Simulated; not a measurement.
# GePd2: one candidate structure

Aim: relax GePd2 from this start, cadmium chloride type (R-3m, No. 166), and see where it ends.

Computed with an electronic-structure code (DFT PBE, scalar-relativistic, plane waves, PAW, unless a step's input says otherwise).

## 1. The structure to begin with

The structure is trigonal, space group R-3m (No. 166). Conventional cell: a = 3.278 Å, b = 3.278 Å, c = 14.850 Å, α = 90.00°, β = 90.00°, γ = 120.00°. Ge (site symmetry -3m) is surrounded by 6 Pd at 2.26 Å. Around Pd (site symmetry 3m) lie 3 Ge at 2.26 Å.

As a file:

```xyz
3
Lattice="1.6389 0.9462 4.9499 -1.6389 0.9462 4.9499 0.0000 -1.8924 4.9499" Properties=species:S:1:pos:R:3 pbc="T T T"
Ge    0.0000    0.0000    0.0000
Pd    0.0000    0.0000   11.1372
Pd    0.0000    0.0000    3.7124
```

## 2. Probe: one point at the start

The input, input.yaml:

```yaml
crystal:
  lattice:
    - [1.6388898408, 0.9462134907, 4.9498665682]
    - [-1.6388898408, 0.9462134907, 4.9498665682]
    - [0.0, -1.8924269815, 4.9498665682]
  atoms:
    - { symbol: Ge, position: [0.0, 0.0, 0.0] }
    - { symbol: Pd, position: [0.75, 0.75, 0.75] }
    - { symbol: Pd, position: [0.25, 0.25, 0.25] }
basis:
  ecutwfc: 420
kpoints:
  mp_grid: { grid: [6, 6, 6] }
hamiltonian:
  xc: pbe
scf:
  occupations: { method: gaussian, width: 0.1 }
  lower_state_search: "off"
output:
  forces: true
  stress: true
  eigenvalues: true
```

On the command line:

```console
> dft run input.yaml --threads 1 --pin off --max-ram 2560MiB --backend cpu --events-out ev --progress --plain --runs-dir out
```

What it wrote, cut to the lines that bear on the results:

```text
[...]
SCF converged after 7 iterations
Free energy (F): -18239.821966 eV
[...]
E sigma→0 (E₀):  -18239.816067 eV
Entropy (-TS):   -0.011798 eV (-3.933 meV/atom)
Fermi energy:    18.000347 eV
[...]
--- Forces (eV/Å), atoms counted from 1 ---
  atom   1  Ge     0.00000000     0.00000000     0.00000000
  atom   2  Pd     0.00000000    -0.00000000     4.17402789
  atom   3  Pd    -0.00000000     0.00000000    -4.17402789
[...]
--- Stress (GPa, compression-positive) ---
       41.943863      -0.000000      -0.000000
       -0.000000      41.943863       0.000000
       -0.000000       0.000000      28.300503
  P = ⅓ Tr σ = 37.3961 GPa (373.961 kbar)
--- Band table (eV; the first three rows and the last of 32) ---
[...]
```

Run time: 2.5 s. Hardware: 1 thread of Arm Neoverse V1, shared host; peak memory 0.33 GiB.

Read-out: pressure 37.4 GPa, largest force 4.17 eV/Å, gap on this mesh none (metal). With stress or forces this large, a rough relaxation on a coarse mesh goes ahead of the careful one.

## 3. A loose first relaxation

input.yaml: that of step 2 with these lines changed.

```diff
@@ -22 +22,6 @@
   eigenvalues: true
+relax:
+  adjacent_minimum: "off"
+  f_tol: 0.04
+  max_steps: 70
+  cell: { stress_tol: 0.4 }
```

On the command line:

```console
> dft run input.yaml --threads 1 --pin off --max-ram 2560MiB --backend cpu --events-out ev --progress --plain --runs-dir out
```

What it wrote:

```text
Warning: RAYON_NUM_THREADS=1 ignored (pool sized by the plan → 1); use --threads N
basis.fft_grid_basis auto: the FFT boxes are laid along the combinations [[1, 0, -1], [0, 1, -1], [0, 0, 1]] of the cell's own vectors, 3.278, 3.278 and 5.299 Å long. The dense box has 24×24×36 points. Along the cell's own vectors, as sized, it would have 36×36×36, 2.25 times as many. Of the 12 symmetry operations that the crystal satisfies within crystal.symmetry.tolerance (time reversal apart; of a slab, those that keep its plane) the dense box along the cell's own vectors carries 12, and the one as laid loses 8 of those. basis.fft_grid_basis: typed keeps the cell's own vectors: state it where this run's energies or levels are differenced outside the engine with another run's, or held beside a run that keeps those vectors.
Engine: dft, aarch64-unknown-linux-gnu
Pseudopotentials: kind: paw
Pseudopotential: Ge, paw, valence charge 14, recommended cutoff 420 eV (normal), Ge.paw
Pseudopotential: Pd, paw, valence charge 18, recommended cutoff 420 eV (normal), Pd.paw
Functional definition: PBE
  parameter kappa = 0.804
  parameter beta = 0.06672455060314922
  exchange = pbe_x(kappa = kappa, mu = beta*pi^2/3)
  correlation = pbe_c(beta = beta)
Crystal: 3 atoms, lattice volume = 46.056 Å³
Basis set: ecut = 420 eV, 923 PW (Γ), FFT grids on a1−a3, a2−a3, a3, exchange–correlation on 48×48×72 points (8 copies of the dense FFT grid, shifted against one another)
Bands: 30, of which v1, the nominal top of the filled ones, is band 25 counted from 1 (24 counted from 0)
Symmetry: 12 space group operations
Space group: R-3m (ITA 166), of the structure as read, at distance tolerance 3.6e-5 Å
k-points: 32 of 216
Non-local potential: Ge, projectors of the file, l = 0: 2, l = 1: 2, l = 2: 3, l = 3: 1
Non-local potential: Pd, projectors of the file, l = 0: 2, l = 1: 2, l = 2: 2, l = 3: 1
PAW form: soft (Blöchl's): semilocal exchange-correlation on the pseudo side does not see the compensation charge
PAW one-centre angular grid: Ge, 590 points (default); XC on 64 Gauss nodes
PAW one-centre angular grid: Pd, 590 points (default); XC on 64 Gauss nodes
Initial density: superposition of atomic densities (neutral atoms: chi_scale 0, normalization atom), corrected by the library's trained network
Initial wavefunctions: pseudopotential atomic-orbital guess
Functional: x = pbe(κ = 0.804, μ = 0.2195149727645171), c = pbe(β = 0.06672455060314922)
SCF iter   1: F=—  HF=-18239.822907 eV  |F-HF|=—  |Δ(HF+E_count)|=         —  Δρ=4.67e-3  dr2=7.91e-3  ethr=1.77e-3  ⟨swp⟩=5.2  Hψ=3865  notcnv=0
preconditioner: auto → Kerker (q_TF=auto, 2.766 Å⁻¹)  [metal: Δε(μ)=0.034 eV  Ē_g=15.449 eV  σ=0.100 eV  W_gap=0.19  n_scr=16 (ndim 8)  ℏωp=31.9 eV  f_vac=0.000  D(μ)=2.33/eV (n_scr^D=22)]
SCF iter   2: F=—  HF=-18239.822136 eV  |F-HF|=—  |Δ(HF+E_count)|=   7.71e-4  Δρ=2.16e-3  dr2=1.97e-3  ethr=1.58e-5  ⟨swp⟩=1.4  Hψ=1238  notcnv=0
SCF iter   3: F=—  HF=-18239.822020 eV  |F-HF|=—  |Δ(HF+E_count)|=   1.17e-4  Δρ=7.58e-4  dr2=5.58e-4  ethr=3.93e-6  ⟨swp⟩=1.0  Hψ=937  notcnv=0
SCF iter   4: F=—  HF=-18239.821952 eV  |F-HF|=—  |Δ(HF+E_count)|=   6.71e-5  Δρ=2.63e-4  dr2=5.53e-5  ethr=1.12e-6  ⟨swp⟩=2.2  Hψ=1269  notcnv=0
SCF iter   5: F=—  HF=-18239.821969 eV  |F-HF|=—  |Δ(HF+E_count)|=   1.62e-5  Δρ=1.40e-4  dr2=9.89e-6  ethr=1.11e-7  ⟨swp⟩=2.3  Hψ=1412  notcnv=0
SCF iter   6: F=—  HF=-18239.821965 eV  |F-HF|=—  |Δ(HF+E_count)|=   3.54e-6  Δρ=5.82e-5  dr2=1.12e-6  ethr=1.98e-8  ⟨swp⟩=2.0  Hψ=1438  notcnv=0
SCF iter   7: F=-18239.821966 eV  HF=-18239.821966 eV  |F-HF|=5.07e-9  |Δ(HF+E_count)|=   3.65e-7  Δρ=1.47e-5  dr2=6.87e-8  ethr=2.00e-10  ⟨swp⟩=5.3  Hψ=3999  notcnv=0
SCF 1 converged in 7 iterations: F = -18239.821966 eV  dr2 = 6.87e-8
relax step   1: F+E_penalty+E_count = -18239.82196556 eV  Δ(F+E_penalty+E_count) = +0.000e0 eV  max|allowed force component| = 4.174e0 eV/Å  Δτ_max = 0.0000 Å  P = +37.396 GPa  Ω = 46.056 Å³  (7 SCF iters, dr2 threshold 1.00e-7 eV, accepted)
Crystal: 3 atoms, lattice volume = 49.625 Å³
Basis set: ecut = 420 eV, 977 PW (Γ), FFT grids on a1−a3, a2−a3, a3, exchange–correlation on 48×48×72 points (8 copies of the dense FFT grid, shifted against one another)
Initial density: handed on by an earlier stage of this run
Initial wavefunctions: those handed on with the density
iter 1 solved again at ethr=4.69e-4 eV; its pass at ethr=3.10e-3 eV (dr2=2.35e-1 eV) is discarded
SCF iter   1: F=—  HF=-18241.186003 eV  |F-HF|=—  |Δ(HF+E_count)|=         —  Δρ=2.56e-2  dr2=2.37e-1  ethr=4.69e-4  ⟨swp⟩=1.0  Hψ=5327  notcnv=0
preconditioner: auto → Kerker (q_TF=auto, 2.732 Å⁻¹)  [metal: Δε(μ)=0.094 eV  Ē_g=14.582 eV  σ=0.100 eV  W_gap=0.44  n_scr=22 (ndim 8)  ℏωp=30.7 eV  f_vac=0.000  D(μ)=2.16/eV (n_scr^D=22)]
SCF iter   2: F=—  HF=-18241.144347 eV  |F-HF|=—  |Δ(HF+E_count)|=   4.17e-2  Δρ=1.44e-2  dr2=7.55e-2  ethr=4.69e-4  ⟨swp⟩=1.9  Hψ=1048  notcnv=0
SCF iter   3: F=—  HF=-18241.127143 eV  |F-HF|=—  |Δ(HF+E_count)|=   1.72e-2  Δρ=3.00e-3  dr2=5.53e-3  ethr=1.51e-4  ⟨swp⟩=2.4  Hψ=1453  notcnv=0
SCF iter   4: F=—  HF=-18241.125062 eV  |F-HF|=—  |Δ(HF+E_count)|=   2.08e-3  Δρ=1.15e-3  dr2=8.26e-4  ethr=1.11e-5  ⟨swp⟩=2.0  Hψ=1301  notcnv=0
SCF iter   5: F=—  HF=-18241.124923 eV  |F-HF|=—  |Δ(HF+E_count)|=   1.39e-4  Δρ=3.63e-4  dr2=9.27e-5  ethr=1.65e-6  ⟨swp⟩=2.0  Hψ=1155  notcnv=0
SCF iter   6: F=—  HF=-18241.124912 eV  |F-HF|=—  |Δ(HF+E_count)|=   1.06e-5  Δρ=1.02e-4  dr2=3.57e-6  ethr=1.85e-7  ⟨swp⟩=2.0  Hψ=1495  notcnv=0
SCF iter   7: F=-18241.124913 eV  HF=-18241.124913 eV  |F-HF|=3.62e-8  |Δ(HF+E_count)|=   3.44e-7  Δρ=2.05e-5  dr2=1.85e-7  ethr=6.00e-10  ⟨swp⟩=3.8  Hψ=4269  notcnv=0
SCF 2 converged in 7 iterations: F = -18241.124913 eV  dr2 = 1.85e-7
relax step   2: F+E_penalty+E_count = -18241.12491263 eV  Δ(F+E_penalty+E_count) = -1.303e0 eV  max|allowed force component| = 1.114e0 eV/Å  Δτ_max = 0.1432 Å  P = +8.709 GPa  Ω = 49.625 Å³  energy of the carried Pulay correction = -1.648e-3 eV  (7 SCF iters, dr2 threshold 3.00e-7 eV, accepted)
Crystal: 3 atoms, lattice volume = 50.299 Å³
Basis set: ecut = 420 eV, 981 PW (Γ), FFT grids on a1−a3, a2−a3, a3, exchange–correlation on 48×48×72 points (8 copies of the dense FFT grid, shifted against one another)
iter 1 solved again at ethr=6.41e-5 eV; its pass at ethr=3.10e-3 eV (dr2=3.20e-2 eV) is discarded
SCF iter   1: F=—  HF=-18241.271046 eV  |F-HF|=—  |Δ(HF+E_count)|=         —  Δρ=1.03e-2  dr2=3.14e-2  ethr=6.41e-5  ⟨swp⟩=1.0  Hψ=4537  notcnv=0
preconditioner: auto → Kerker (q_TF=auto, 2.726 Å⁻¹)  [metal: Δε(μ)=0.056 eV  Ē_g=14.428 eV  σ=0.100 eV  W_gap=0.30  n_scr=22 (ndim 8)  ℏωp=30.5 eV  f_vac=0.000  D(μ)=2.23/eV (n_scr^D=22)]
SCF iter   2: F=—  HF=-18241.265400 eV  |F-HF|=—  |Δ(HF+E_count)|=   5.65e-3  Δρ=5.81e-3  dr2=1.06e-2  ethr=6.27e-5  ⟨swp⟩=1.0  Hψ=960  notcnv=0
SCF iter   3: F=—  HF=-18241.262864 eV  |F-HF|=—  |Δ(HF+E_count)|=   2.54e-3  Δρ=7.62e-4  dr2=3.13e-4  ethr=2.12e-5  ⟨swp⟩=2.0  Hψ=1319  notcnv=0
SCF iter   4: F=—  HF=-18241.262812 eV  |F-HF|=—  |Δ(HF+E_count)|=   5.21e-5  Δρ=3.40e-4  dr2=6.34e-5  ethr=6.25e-7  ⟨swp⟩=2.0  Hψ=1233  notcnv=0
SCF iter   5: F=—  HF=-18241.262785 eV  |F-HF|=—  |Δ(HF+E_count)|=   2.69e-5  Δρ=1.39e-4  dr2=1.05e-5  ethr=1.27e-7  ⟨swp⟩=2.6  Hψ=1473  notcnv=0
SCF iter   6: F=—  HF=-18241.262783 eV  |F-HF|=—  |Δ(HF+E_count)|=   2.16e-6  Δρ=4.66e-5  dr2=1.28e-6  ethr=2.09e-8  ⟨swp⟩=2.3  Hψ=1560  notcnv=0
SCF iter   7: F=-18241.262783 eV  HF=-18241.262783 eV  |F-HF|=1.43e-8  |Δ(HF+E_count)|=   7.38e-8  Δρ=1.10e-5  dr2=5.93e-8  ethr=6.00e-10  ⟨swp⟩=5.1  Hψ=3909  notcnv=0
SCF 3 converged in 7 iterations: F = -18241.262783 eV  dr2 = 5.93e-8
relax step   3: F+E_penalty+E_count = -18241.26278276 eV  Δ(F+E_penalty+E_count) = -1.379e-1 eV  max|allowed force component| = 3.247e-1 eV/Å  Δτ_max = 0.0609 Å  P = +4.373 GPa  Ω = 50.299 Å³  energy of the carried Pulay correction = -1.946e-3 eV  (7 SCF iters, dr2 threshold 3.00e-7 eV, accepted)
[... from here on, the SCF cycles and remarks between the steps are left out ...]
relax step   4: F+E_penalty+E_count = -18241.31399932 eV  Δ(F+E_penalty+E_count) = -5.122e-2 eV  max|allowed force component| = 6.334e-3 eV/Å  Δτ_max = 0.0058 Å  P = -0.657 GPa  Ω = 52.093 Å³  energy of the carried Pulay correction = -2.718e-3 eV  (7 SCF iters, dr2 threshold 3.00e-7 eV, accepted)
relax step   5: F+E_penalty+E_count = -18241.39062323 eV  Δ(F+E_penalty+E_count) = -7.662e-2 eV  max|allowed force component| = 1.956e-1 eV/Å  Δτ_max = 0.0020 Å  P = -2.335 GPa  Ω = 52.363 Å³  energy of the carried Pulay correction = -2.832e-3 eV  (7 SCF iters, dr2 threshold 3.00e-7 eV, accepted)
relax step   6: F+E_penalty+E_count = -18241.49337181 eV  Δ(F+E_penalty+E_count) = -1.027e-1 eV  max|allowed force component| = 2.659e-1 eV/Å  Δτ_max = 0.0123 Å  P = -3.672 GPa  Ω = 52.014 Å³  energy of the carried Pulay correction = -2.685e-3 eV  (6 SCF iters, dr2 threshold 3.00e-7 eV, accepted)
relax step   7: F+E_penalty+E_count = -18241.56269034 eV  Δ(F+E_penalty+E_count) = -6.932e-2 eV  max|allowed force component| = 4.302e-1 eV/Å  Δτ_max = 0.0143 Å  P = -5.997 GPa  Ω = 51.555 Å³  energy of the carried Pulay correction = -2.489e-3 eV  (7 SCF iters, dr2 threshold 3.00e-7 eV, accepted)
relax step   8: F+E_penalty+E_count = -18241.62452338 eV  Δ(F+E_penalty+E_count) = -6.183e-2 eV  max|allowed force component| = 4.792e-1 eV/Å  Δτ_max = 0.0271 Å  P = -0.262 GPa  Ω = 48.965 Å³  energy of the carried Pulay correction = -1.353e-3 eV  (7 SCF iters, dr2 threshold 3.00e-7 eV, accepted)
relax step   9: F+E_penalty+E_count = -18241.64542788 eV  Δ(F+E_penalty+E_count) = -2.090e-2 eV  max|allowed force component| = 6.179e-2 eV/Å  Δτ_max = 0.0687 Å  P = -0.352 GPa  Ω = 48.994 Å³  energy of the carried Pulay correction = -1.366e-3 eV  (6 SCF iters, dr2 threshold 3.00e-7 eV, accepted)
relax step  10: F+E_penalty+E_count = -18241.64617808 eV  Δ(F+E_penalty+E_count) = -7.502e-4 eV  max|allowed force component| = 4.558e-3 eV/Å  Δτ_max = 0.0057 Å  P = +0.043 GPa  Ω = 48.830 Å³  energy of the carried Pulay correction = -1.292e-3 eV  (5 SCF iters, dr2 threshold 3.00e-7 eV, accepted)
relax step  11: F+E_penalty+E_count = -18241.84454731 eV  Δ(F+E_penalty+E_count) = -1.984e-1 eV  max|allowed force component| = 6.205e-4 eV/Å  Δτ_max = 0.0000 Å  P = +6.370 GPa  Ω = 48.830 Å³  stress off target by 9.41e0 GPa  SCF on the basis re-selected at this cell (its energy is not comparable with the rows above)  (7 SCF iters)
relax step  12: F+E_penalty+E_count = -18241.98907660 eV  Δ(F+E_penalty+E_count) = -1.445e-1 eV  max|allowed force component| = 7.039e-3 eV/Å  Δτ_max = 0.0593 Å  P = +1.263 GPa  Ω = 50.354 Å³  energy of the carried Pulay correction = -8.493e-4 eV  (6 SCF iters, dr2 threshold 3.00e-7 eV, accepted)
relax step  13: F+E_penalty+E_count = -18241.99829155 eV  Δ(F+E_penalty+E_count) = -9.215e-3 eV  max|allowed force component| = 3.705e-3 eV/Å  Δτ_max = 0.0184 Å  P = -0.011 GPa  Ω = 50.783 Å³  energy of the carried Pulay correction = -1.136e-3 eV  (5 SCF iters, dr2 threshold 3.00e-7 eV, accepted)
Basis set: ecut = 420 eV, 959 PW (Γ), FFT grids on a1−a3, a2−a3, a3, exchange–correlation on 60×60×60 points (8 copies of the dense FFT grid, shifted against one another)
iter 1 solved again at ethr=7.00e-8 eV; its pass at ethr=3.10e-3 eV (dr2=3.50e-5 eV) is discarded
SCF iter   1: F=—  HF=-18241.993077 eV  |F-HF|=—  |Δ(HF+E_count)|=         —  Δρ=1.55e-3  dr2=3.05e-5  ethr=7.00e-8  ⟨swp⟩=3.1  Hψ=6017  notcnv=0
preconditioner: auto → LDOS  [metal: Δε(μ)=0.063 eV  Ē_g=14.677 eV  σ=0.100 eV  W_gap=0.34  n_scr=14 (ndim 8)  ℏωp=30.4 eV  f_vac=0.034  D(μ)=1.86/eV (n_scr^D=14)  β→1.0]
SCF iter   2: F=—  HF=-18241.999222 eV  |F-HF|=—  |Δ(HF+E_count)|=   6.15e-3  Δρ=1.02e-4  dr2=5.96e-6  ethr=6.09e-8  ⟨swp⟩=2.0  Hψ=1322  notcnv=0
SCF iter   3: F=—  HF=-18241.999221 eV  |F-HF|=—  |Δ(HF+E_count)|=   1.45e-6  Δρ=6.59e-5  dr2=1.65e-6  ethr=1.19e-8  ⟨swp⟩=2.0  Hψ=1650  notcnv=0
SCF iter   4: F=—  HF=-18241.999219 eV  |F-HF|=—  |Δ(HF+E_count)|=   2.15e-6  Δρ=1.06e-5  dr2=4.28e-8  ethr=3.31e-9  ⟨swp⟩=2.0  Hψ=1502  notcnv=0
SCF iter   5: F=—  HF=-18241.999219 eV  |F-HF|=—  |Δ(HF+E_count)|=   1.09e-8  Δρ=3.92e-6  dr2=5.42e-9  ethr=8.56e-11  ⟨swp⟩=2.0  Hψ=1657  notcnv=0
SCF iter   6: F=-18241.999219 eV  HF=-18241.999219 eV  |F-HF|=6.55e-11  |Δ(HF+E_count)|=   4.33e-9  Δρ=8.92e-7  dr2=2.77e-10  ethr=3.84e-12  ⟨swp⟩=4.0  Hψ=3223  notcnv=0
SCF 14 converged in 6 iterations: F = -18241.999219 eV  dr2 = 2.77e-10
relax step  14: F+E_penalty+E_count = -18241.99921876 eV  Δ(F+E_penalty+E_count) = -9.272e-4 eV  max|allowed force component| = 4.294e-3 eV/Å  Δτ_max = 0.0000 Å  P = -0.013 GPa  Ω = 50.783 Å³  stress off target by 3.91e-1 GPa  SCF on the basis re-selected at this cell (its energy is not comparable with the rows above)  (6 SCF iters)
basis re-selected at this cell: Δ(F+E_penalty+E_count) = -9.272e-4 eV, ΔP = -0.002 GPa vs the last step (what re-selecting the basis moved, of the pressure what is left beyond the Pulay correction that the steps carried, after the strain that the cell walked since its last selection, with what the two solves' SCF thresholds leave and, on support functions, any second-order correction that the steps lacked; it is no measure of the basis error at this ecutwfc). The dense FFT grid was sized anew with the basis: this SCF ran on 30×30×30 points, the steps before it on 27×27×30, so part of this shift can come from that change (see relax.cell in the input reference). This SCF's stress stands 3.91e-1 GPa from its target on what of the cell is left free (relax.cell.stress_tol is 4.00e-1 GPa) and its largest allowed force component is 4.29e-3 eV/Å (relax.f_tol is 4.00e-2 eV/Å): within both
SCF converged after 6 iterations
Free energy (F): -18241.999219 eV
Harris-Foulkes:  -18241.999219 eV  (|F-HF|=6.55e-11)
Internal energy: -18241.989943 eV  (E = F + TS)
E sigma→0 (E₀):  -18241.994581 eV
Entropy (-TS):   -0.009276 eV (-3.092 meV/atom)
Fermi energy:    15.839071 eV
--- Per-component energies (eV) ---
  E_band       = -500.926642
  E_kinetic    = 1140.273510
  E_local      = -6379.902418  (includes V_loc(G=0)·N_el)
  E_nonlocal   = 853.567432
  E_hartree    = 2673.855239
  E_xc         = -413.289440
  E_vxc        = -488.438342  (∫ρ·V_xc dr)
  E_paw        = -9521.899093  (= ΣΔE_a)
  E_vpaw       = -974.137636  (= ΣTr[D̂ρ^β])
  E_aug_tail   = 0.000701  (compensation charges beyond the density's cutoff)
  E_ewald      = -6594.595873
  E_smearing   = -0.009276  (= −TS)
  E_closure    = -0.000000  (closes the sum)
  Σ components = -18241.999219   (vs F -18241.999219, Δ=0.00e0)
--- Forces (eV/Å), atoms counted from 1 ---
  atom   1  Ge    -0.00000000     0.00000000     0.00000000
  atom   2  Pd    -0.00000000     0.00000000    -0.00429417
  atom   3  Pd     0.00000000    -0.00000000     0.00429417
  max |Σ_I F_I| component: 4.63e-18 eV/Å
--- Stress (GPa, compression-positive) ---
        0.176018       0.000000       0.000000
        0.000000       0.176018       0.000000
       -0.000000       0.000000      -0.390799
  P = ⅓ Tr σ = -0.0129 GPa (-0.129 kbar)
--- Band table (eV; the first three rows and the last of 32) ---
  k-point 0: bands = ["-69.1153", "-69.0931", "-34.8983", "-34.8983", "-34.8869", "-34.8114", "-34.8114", "-34.7959", "-9.0760", "-9.0760", "-9.0730", "-9.0514", "-9.0514", "4.7550", "10.2277", "10.2707", "10.2707", "11.0336", "11.0336", "13.6492", "13.6492", "13.6977", "14.5759", "14.5759", "18.4065", "20.2738", "20.3303", "20.3303", "20.8949", "21.2189"]
  k-point 1: bands = ["-69.1138", "-69.0945", "-34.8930", "-34.8926", "-34.8810", "-34.8180", "-34.8174", "-34.8021", "-9.0771", "-9.0761", "-9.0732", "-9.0510", "-9.0509", "5.0251", "10.2394", "10.3931", "10.4190", "11.1996", "11.2152", "13.4169", "13.4956", "13.5408", "14.1837", "14.2034", "17.4654", "19.2203", "19.5969", "19.6740", "21.9984", "22.1841"]
  k-point 2: bands = ["-69.1097", "-69.0986", "-34.8783", "-34.8772", "-34.8648", "-34.8350", "-34.8334", "-34.8190", "-9.0795", "-9.0763", "-9.0736", "-9.0503", "-9.0499", "5.6477", "10.3278", "10.7916", "10.7948", "11.6840", "11.7297", "12.9486", "13.0561", "13.1050", "13.3440", "13.4008", "14.8426", "19.0676", "19.1763", "19.5390", "22.7426", "22.7628"]
  k-point 31: bands = ["-69.1049", "-69.1034", "-34.8584", "-34.8584", "-34.8523", "-34.8523", "-34.8437", "-34.8437", "-9.0781", "-9.0768", "-9.0768", "-9.0498", "-9.0498", "5.9798", "10.4428", "11.0968", "11.0968", "12.3065", "12.3065", "12.6767", "12.6767", "12.6844", "12.6844", "12.8228", "13.4002", "19.0544", "19.0544", "19.8536", "22.9378", "22.9378"]
--- Relaxed structure (12 steps of the walk, 12 accepted, 2 SCFs on fresh bases) ---
  F+E_penalty+E_count = -18241.99921876 eV   max|allowed force component| = 4.294e-3 eV/Å   (the final SCF, on the basis selected at the relaxed cell)
  cell:  # Å, volume = 50.7827 Å³
    - [2.0653272996431107, 1.192417272402061, 3.43674493513506]
    - [-2.0653272996431107, 1.192417272402061, 3.43674493513506]
    - [-1.3569296414478148e-32, -2.3848345448388386, 3.4367449351230155]
  atoms:
    - { symbol: Ge, position: [-4.8175166832687816e-30, -4.816661439832596e-30, 9.63375012715087e-30] }
    - { symbol: Pd, position: [0.7511615817810688, 0.7511615817810688, 0.751161581781069] }
    - { symbol: Pd, position: [0.24883841821893102, 0.24883841821893102, 0.24883841821893107] }
```

Run time: 43 s. Hardware: 1 thread of Arm Neoverse V1, shared host; peak memory 0.35 GiB.

Relaxation path:

| step | E - E(step 1) (eV/cell) | largest force component (eV/Å) | pressure (GPa) | volume (Å³) |
| --- | --- | --- | --- | --- |
| 1 | 0.0000 | 4.1740 | 37.40 | 46.06 |
| 2 | -1.3029 | 1.1139 | 8.71 | 49.63 |
| 3 | -1.4408 | 0.3247 | 4.37 | 50.30 |
| 4 | -1.4920 | 0.0063 | -0.66 | 52.09 |
| 5 | -1.5687 | 0.1956 | -2.33 | 52.36 |
| 6 | -1.6714 | 0.2659 | -3.67 | 52.01 |
| 7 | -1.7407 | 0.4302 | -6.00 | 51.55 |
| 8 | -1.8026 | 0.4792 | -0.26 | 48.97 |
| 9 | -1.8235 | 0.0618 | -0.35 | 48.99 |
| 10 | -1.8242 | 0.0046 | 0.04 | 48.83 |
| 11 | -2.0226 | 0.0006 | 6.37 | 48.83 |
| 12 | -2.1671 | 0.0070 | 1.26 | 50.35 |
| 13 | -2.1763 | 0.0037 | -0.01 | 50.78 |
| 14 | -2.1773 | 0.0043 | -0.01 | 50.78 |

Step 1 is the start. Steps 11, 14 each repeat the geometry before them on a plane-wave basis chosen anew, so the energy can jump there without any move.

Lengths and angles in the start's conventional setting:

|  | before | after | change |
| --- | --- | --- | --- |
| a (Å) | 3.278 | 4.131 | +26.0 % |
| b (Å) | 3.278 | 4.131 | +26.0 % |
| c (Å) | 14.850 | 10.310 | -30.6 % |
| volume (Å³/atom) | 15.35 | 16.93 | +10.3 % |
| shortest distance (Å) | 2.261 | 2.539 | +12.3 % |
| space group (0.01 Å) | R-3m | R-3m | same |

The run keeps the 12 symmetry operations of the start, so it could not have lowered the symmetry.

(Part 1 of 2 ends here.)
